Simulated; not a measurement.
# HgTe (P3_221): convergence test of the plane-wave cutoff in Python

The task is a convergence test of the plane-wave cutoff, for HgTe (P3_221).

Computed with an electronic-structure code through its Python package. Level of theory: DFT r2SCAN, plane waves, PAW.

**1. Starting point**

It takes space group P3_221 (No. 154, trigonal). Conventional cell: a = 4.663 Å, b = 4.663 Å, c = 10.408 Å, α = 90.00°, β = 90.00°, γ = 120.00°. Hg (site symmetry 2) has 2 Te at 2.72 Å as nearest neighbours. Te (site symmetry 2) is surrounded by 2 Hg at 2.72 Å.

No structure file is read: the coordinates are typed or built in the script.

**2. The script**

File hgte_ecut.py:

```python
'''Convergence of HgTe with the plane-wave cutoff.'''

import logging
import sys
import warnings

import dft as az
import matplotlib.pyplot as plt

logging.basicConfig(stream=sys.stdout, format='%(levelname)s %(message)s')
logger = logging.getLogger('hgte')
logger.setLevel(logging.INFO)

warnings.simplefilter('ignore', az.DeckWarning)

structure = (
    az.Lattice.of((4.66292587, 0.0, 0.0), (-2.33146293, 4.03821226, 0.0), (0.0, 0.0, 10.4080035))
    .atom('Hg', (0.68831917, 0.68831917, 0.0))
    .atom('Hg', (0.31168083, 0.0, 2 / 3))
    .atom('Hg', (0.0, 0.31168083, 1 / 3))
    .atom('Te', (0.5137172, 0.5137172, 0.5))
    .atom('Te', (0.4862828, 0.0, 1 / 6))
    .atom('Te', (0.0, 0.4862828, 5 / 6))
)

base = structure.calculation().kpoints(6, 6, 2).occupations('Fixed').functional('r2scan')

rows = []
for value in [250, 300, 350, 400]:
    r = base.basis(value).run(threads=1, backend='cpu').report
    rows.append((value, r['free_energy_ev'] / len(r['lattice']['sites']), r['n_iterations'], r['n_pw']))

logger.info(' cutoff (eV)   F/atom (eV)    iterations   plane waves')
for row in rows:
    logger.info(f'{str(row[0]):>12s}  {row[1]:12.5f}  {row[2]:12d}  {row[3]:12d}')

# differences from the last row
for row in rows[:-1]:
    shift = 1000 * (row[1] - rows[-1][1])
    logger.info(f'{row[0]}: {shift:+.2f} meV/atom' + ('  (within 5 meV)' if abs(shift) < 5 else ''))
plt.figure(figsize=(4.5, 3))
plt.plot([str(row[0]) for row in rows], [1000 * (row[1] - rows[-1][1]) for row in rows], 'o-')
plt.xlabel('cutoff (eV)')
plt.ylabel('F - F(last) (meV/atom)')
plt.tight_layout()
plt.savefig('ecut.png', dpi=100)
```

**3. The input behind the calls**

The engine receives this input (first run):

```yaml
crystal:
  lattice:
    - [4.66292587, 0.0, 0.0]
    - [-2.33146293, 4.03821226, 0.0]
    - [0.0, 0.0, 10.4080035]
  atoms:
    - { symbol: Hg, position: [0.68831917, 0.68831917, 0.0] }
    - { symbol: Hg, position: [0.31168083, 0.0, 0.6666666666666666] }
    - { symbol: Hg, position: [0.0, 0.31168083, 0.3333333333333333] }
    - { symbol: Te, position: [0.5137172, 0.5137172, 0.5] }
    - { symbol: Te, position: [0.4862828, 0.0, 0.16666666666666666] }
    - { symbol: Te, position: [0.0, 0.4862828, 0.8333333333333334] }
basis:
  ecutwfc: 250.0
kpoints:
  mp_grid:
    grid: [6, 6, 2]
hamiltonian:
  xc: r2scan
scf:
  occupations:
    method: fixed
```

**4. Launch**

The run is started by

```bash
$ python hgte_ecut.py
```

The log of the run:

```text
INFO  cutoff (eV)   F/atom (eV)    iterations   plane waves
INFO          250  -10410.26791             7          1731
INFO          300  -10411.38423             7          2369
INFO          350  -10411.47882             7          2917
INFO          400  -10411.48282             7          3615
INFO 250: +1214.91 meV/atom
INFO 300: +98.59 meV/atom
INFO 350: +4.00 meV/atom  (within 5 meV)
```

Run time: 22 s. Hardware: 1 thread of Intel Xeon 6975P-C (Granite Rapids), shared host; peak memory 0.75 GiB.

**5. What changed from run to run**

The engine's inputs for the other runs:

Run 2, against run 1:

```diff
@@ -14 +14 @@
-  ecutwfc: 250.0
+  ecutwfc: 300.0
```

Run 3, against run 1:

```diff
@@ -14 +14 @@
-  ecutwfc: 250.0
+  ecutwfc: 350.0
```

Run 4, against run 1:

```diff
@@ -14 +14 @@
-  ecutwfc: 250.0
+  ecutwfc: 400.0
```

**6. The runs side by side**

The 4 runs, in the order started:

| run | cutoff (eV) | energy from run 4 (meV/atom) | gap on the mesh (eV) | SCF cycles | CPU time (s) |
| --- | --- | --- | --- | --- | --- |
| 1 | 250 | 1214.91 | 0.89 | 7 | 4 |
| 2 | 300 | 98.59 | 0.91 | 7 | 4.7 |
| 3 | 350 | 4.00 | 0.92 | 7 | 6.2 |
| 4 | 400 | 0.00 | 0.92 | 7 | 6.3 |

**7. What came out**

```
                              quantity           value
                         runs compared               4
       last run but one, from the last  +4.00 meV/atom
within 5 meV/atom of the last run from             350
```

What this shows: Runs 1, 2, 3, 4: each has a cutoff under the recommended one, so what rests on them isn't a property of the system. From cutoff 350 eV on it stays within 5 meV/atom of the last run, but not within 1. The energy falls with every larger basis, as the variational principle has it. Caveats:
- Spin-orbit coupling, which matters for elements this heavy, is left out.
- The structure comes from a database of computed cells and needn't be a stable or known phase.
- Shifts are counted from the last row, which is itself no proven limit.
- The script silences the warnings on its input, which a real study should read.
